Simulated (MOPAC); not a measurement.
# InH2Cl3O (SMILES [OH2+][In-]([Cl])([Cl])[Cl]): PM6

Aim: the adiabatic ionisation energy of InH2Cl3O at PM6, from 2 runs. 

Program for the calculation: MOPAC 23.2.5.

1 further run of the same task is left out (set aside as unsound or not needed).

## 1. The system as given

InH2Cl3O has 7 atoms, charge 0, and is taken as a singlet. As SMILES, `[OH2+][In-]([Cl])([Cl])[Cl]`. All atoms were displaced at random from a relaxed shape. The run starts from this shape.

Bond lengths: O1–In2 2.306 Å, In2–Cl3 2.322 Å, In2–Cl4 2.292 Å, In2–Cl5 2.335 Å, O1–H6 0.946 Å, O1–H7 0.975 Å. Angles: O1–In2–Cl3 91.3°, O1–In2–Cl4 105.5°, O1–In2–Cl5 91.4°, Cl3–In2–Cl4 120.0°, Cl3–In2–Cl5 118.3°, Cl4–In2–Cl5 118.4°, In2–O1–H6 110.3°, In2–O1–H7 109.5°, H6–O1–H7 108.9°.

## 2. A geometry optimisation at PM6

File input.mop:

```
GNORM=0.05 MULLIK GRADIENTS EF CYCLES=300 DISP PM6 THREADS=1 AUX(PRECISION=6)
PM6 optimise
[OH2+][In-]([Cl])([Cl])[Cl]
O -0.705214 1 0.590267 1 0.949706 1
In 0.294786 1 -0.519561 1 -0.807014 1
Cl 1.292525 1 -2.030526 1 0.646307 1
Cl -1.424853 1 -1.198905 1 -2.162252 1
Cl 1.492114 1 1.392455 1 -1.408786 1
H -0.482056 1 0.174909 1 1.769458 1
H -0.396398 1 1.514467 1 0.969277 1
```

Run with:

```bash
$ mopac input.mop
```

input.out:

```text
MOPAC v23.2.5
PM6 CALCULATION RESULTS
[...]
 *  GNORM      - EXIT WHEN GRADIENT NORM DROPS BELOW 0.050
[...]
           Empirical Formula: H2 O In Cl3  =     7 atoms
      MOLECULAR POINT GROUP   :   C1
[...]
 CYCLE:     1 TIME:   0.000 TIME LEFT:  2.00D  GRAD.:    39.903 HEAT: -157.9333
[...]
 CYCLE:    34 TIME:   0.000 TIME LEFT:  2.00D  GRAD.:     0.027 HEAT: -160.2901
[...]
     SCF FIELD WAS ACHIEVED
[...]
                              SUM =       -160.29010 KCAL/MOL = FINAL HEAT OF FORMATION
          TOTAL ENERGY            =      -1141.29448 EV
          ELECTRONIC ENERGY       =      -2922.71272 EV
          CORE-CORE REPULSION     =       1781.41824 EV
          COSMO AREA              =        152.95 SQUARE ANGSTROMS
          COSMO VOLUME            =        146.22 CUBIC ANGSTROMS
          GRADIENT NORM           =          0.02713          =       0.01026 PER ATOM
          IONIZATION POTENTIAL    =         11.543734 EV
          HOMO LUMO ENERGIES (EV) =        -11.544 -1.838
          NO. OF FILLED LEVELS    =         16
          MOLECULAR WEIGHT        =        239.1942         POINT GROUP:  Cs
[...]
                             CARTESIAN COORDINATES
   1    O       -0.456143660     0.592685931     0.966014925
   2   In        0.239721882    -0.533870396    -0.853684948
   3   Cl        1.199553910    -1.969489864     0.743098476
   4   Cl       -1.434951948    -1.291073046    -2.292044753
   5   Cl        1.404400212     1.459654684    -1.302235890
   6    H       -0.116351976     0.134989841     1.769702475
   7    H       -0.035222547     1.483564594     0.965980833
           Empirical Formula: H2 O In Cl3  =     7 atoms
      MOLECULAR POINT GROUP   :   Cs
[...]
              NET ATOMIC CHARGES AND DIPOLE CONTRIBUTIONS
  ATOM NO.   TYPE          CHARGE      No. of ELECS.   s-Pop       p-Pop       d-Pop
    1          O          -0.499380        6.4994     1.75299     4.74639
    2         In           0.770430        2.2296     0.87241     1.35716
    3         Cl          -0.355099        7.3551     1.99712     5.35660     0.00138
    4         Cl          -0.267320        7.2673     1.99690     5.26954     0.00088
    5         Cl          -0.355073        7.3551     1.99712     5.35658     0.00137
    6          H           0.353221        0.6468     0.64678
    7          H           0.353222        0.6468     0.64678
 DIPOLE           X         Y         Z       TOTAL
 POINT-CHG.    -0.875     1.876     3.062     3.696
 HYBRID         0.302     0.143     0.271     0.430
 SUM           -0.573     2.020     3.333     3.939
[...]
 * JOB ENDED NORMALLY *
[...]
```

Run time: 0.14 s. Hardware: 1 thread of Intel Xeon 6975P-C (Granite Rapids), shared host.

Step by step:

```csv
step,energy from the first frame kept (eV),largest force (eV/Å)
0,0.0000,0.9422
2,-0.0420,0.4548
4,-0.0529,0.1037
6,-0.0643,0.3259
8,-0.0701,0.0820
10,-0.0721,0.1236
12,-0.0781,0.2125
14,-0.0873,0.1385
16,-0.0920,0.1195
18,-0.0964,0.0803
20,-0.0993,0.1058
22,-0.1013,0.0547
24,-0.1020,0.0198
26,-0.1021,0.0051
28,-0.1022,0.0053
30,-0.1022,0.0047
32,-0.1022,0.0013
33,-0.1022,0.0006
```

After the run. Bond lengths: O1–In2 2.250 Å, In2–Cl3 2.352 Å, In2–Cl4 2.334 Å, In2–Cl5 2.352 Å, O1–H6 0.985 Å, O1–H7 0.985 Å. Angles: O1–In2–Cl3 83.3°, O1–In2–Cl4 116.0°, O1–In2–Cl5 83.3°, Cl3–In2–Cl4 120.9°, Cl3–In2–Cl5 116.4°, Cl4–In2–Cl5 120.8°, In2–O1–H6 108.7°, In2–O1–H7 108.7°, H6–O1–H7 105.8°.

## 3. The doublet cation: a geometry optimisation at PM6

File mol.mop:

```
CYCLES=300 UHF GNORM=0.05 DISP DOUBLET CHARGE=1 PM6 AUX(PRECISION=9) THREADS=1
Cl3H2InO charge 1

O     -0.456144 +1     0.592686 +1     0.966015 +1
In     0.239722 +1    -0.533870 +1    -0.853685 +1
Cl     1.199554 +1    -1.969490 +1     0.743098 +1
Cl    -1.434952 +1    -1.291073 +1    -2.292045 +1
Cl     1.404400 +1     1.459655 +1    -1.302236 +1
H     -0.116352 +1     0.134990 +1     1.769702 +1
H     -0.035223 +1     1.483565 +1     0.965981 +1
```

Run with:

```bash
$ mopac mol.mop
```

mol.out:

```text
MOPAC v23.2.5
PM6 CALCULATION RESULTS
[...]
 *  GNORM      - EXIT WHEN GRADIENT NORM DROPS BELOW 0.050
[...]
           Empirical Formula: H2 O In Cl3  =     7 atoms
      MOLECULAR POINT GROUP   :   Cs
[...]
 CYCLE:     1 TIME:   0.008 TIME LEFT:  2.00D  GRAD.:    86.046 HEAT:  96.62469
[...]
 CYCLE:    61 TIME:   0.008 TIME LEFT:  2.00D  GRAD.:     0.049 HEAT:  87.34972
[...]
     SCF FIELD WAS ACHIEVED
[...]
                              SUM =         87.34971 KCAL/MOL = FINAL HEAT OF FORMATION
          TOTAL ENERGY            =      -1130.55580 EV
          ELECTRONIC ENERGY       =      -2880.43449 EV
          CORE-CORE REPULSION     =       1749.87868 EV
          COSMO AREA              =        155.66 SQUARE ANGSTROMS
          COSMO VOLUME            =        149.27 CUBIC ANGSTROMS
          GRADIENT NORM           =          0.04879          =       0.01844 PER ATOM
          IONIZATION POTENTIAL    =         15.629882 EV
          ALPHA SOMO LUMO (EV)    =        -15.630 -6.675
          BETA  SOMO LUMO (EV)    =        -15.630 -9.747
          NO. OF ALPHA ELECTRONS  =         16
          NO. OF BETA  ELECTRONS  =         15
          MOLECULAR WEIGHT        =        239.1942         POINT GROUP:  C1
[...]
                             CARTESIAN COORDINATES
   1    O       -0.685290919     0.421114636     1.029539283
   2   In        0.483243625    -0.366219127    -0.670993302
   3   Cl        1.048321831    -2.188852953     0.647189740
   4   Cl       -1.388662337    -1.177211211    -2.129406739
   5   Cl        1.378478729     1.441030140    -1.806348533
   6    H       -0.548322633    -0.109794637     1.854124258
   7    H       -0.513333432     1.358708088     1.272590010
           Empirical Formula: H2 O In Cl3  =     7 atoms
      MOLECULAR POINT GROUP   :   C1
[...]
              NET ATOMIC CHARGES AND DIPOLE CONTRIBUTIONS
  ATOM NO.   TYPE          CHARGE      No. of ELECS.   s-Pop       p-Pop       d-Pop
    1          O          -0.497811        6.4978     1.72821     4.76960
    2         In           0.720763        2.2792     0.92268     1.35656
    3         Cl          -0.190953        7.1910     1.99776     5.19166     0.00154
    4         Cl           0.357384        6.6426     1.99763     4.64389     0.00109
    5         Cl          -0.142293        7.1423     1.99770     5.14336     0.00123
    6          H           0.379010        0.6210     0.62099
    7          H           0.373900        0.6261     0.62610
 DIPOLE           X         Y         Z       TOTAL
 POINT-CHG.    -4.508     1.022     1.356     4.817
 HYBRID        -0.141     0.089     0.369     0.405
 SUM           -4.648     1.111     1.725     5.081
[...]
                    (S**2)  =    0.753544
[...]
 * JOB ENDED NORMALLY *
[...]
```

Run time: 0.32 s. Hardware: 1 thread of Intel Xeon 6975P-C (Granite Rapids), shared host.

Step by step:

```csv
step,energy from the first frame kept (eV),largest force (eV/Å)
0,0.0000,3.0684
3,-0.2093,0.4339
6,-0.3163,0.4128
9,-0.3761,0.1882
12,-0.3829,0.0838
15,-0.3843,0.0967
18,-0.3865,0.0486
21,-0.3889,0.0458
24,-0.3926,0.0610
27,-0.4003,0.0713
30,-0.4008,0.0092
33,-0.4009,0.0158
36,-0.4010,0.0031
39,-0.4010,0.0084
42,-0.4017,0.0284
45,-0.4022,0.0033
48,-0.4022,0.0017
51,-0.4020,0.0131
54,-0.4022,0.0017
57,-0.4022,0.0027
60,-0.4022,0.0013
```

After the run. Bond lengths: O1–In2 2.208 Å, In2–Cl3 2.319 Å, In2–Cl4 2.508 Å, In2–Cl5 2.314 Å, O1–H6 0.990 Å, O1–H7 0.984 Å. Angles: O1–In2–Cl3 88.4°, O1–In2–Cl4 99.7°, O1–In2–Cl5 107.7°, Cl3–In2–Cl4 105.0°, Cl3–In2–Cl5 143.0°, Cl4–In2–Cl5 104.8°, In2–O1–H6 112.1°, In2–O1–H7 115.9°, H6–O1–H7 106.3°.

## 4. What came out

At PM6:

| quantity | value |
| --- | --- |
| run 1, PM6: total energy at the end | -41.94180 Eh |
| run 1, PM6: dipole moment | 3.94 D |
| run 1, PM6: HOMO energy | -11.54 eV |
| run 1, PM6: LUMO energy | -1.84 eV |
| run 1, PM6: HOMO–LUMO gap | 9.71 eV |
| run 1, PM6: heat of formation | -160.3 kcal/mol |
| doublet cation: total energy at the end | -41.54716 Eh |
| doublet cation: HOMO energy (over α and β) | -15.63 eV |
| doublet cation: LUMO energy (over α and β) | -9.75 eV |
| doublet cation: heat of formation | 87.3 kcal/mol |
| doublet cation: ⟨S²⟩ | 0.754 |
| adiabatic ionisation energy (to the doublet cation, no zero-point term) | 10.739 eV |

What this shows: The adiabatic ionisation energy (to the doublet cation, no zero-point term) is 10.74 eV (248 kcal/mol). The optimisation (run 1, PM6) took 33 steps and changed the energy by -0.102 eV. Mulliken charges (run 1, PM6) run from -0.57 on O1 to +0.83 on In2. The optimisation (doublet cation) took 60 steps and changed the energy by -0.402 eV.
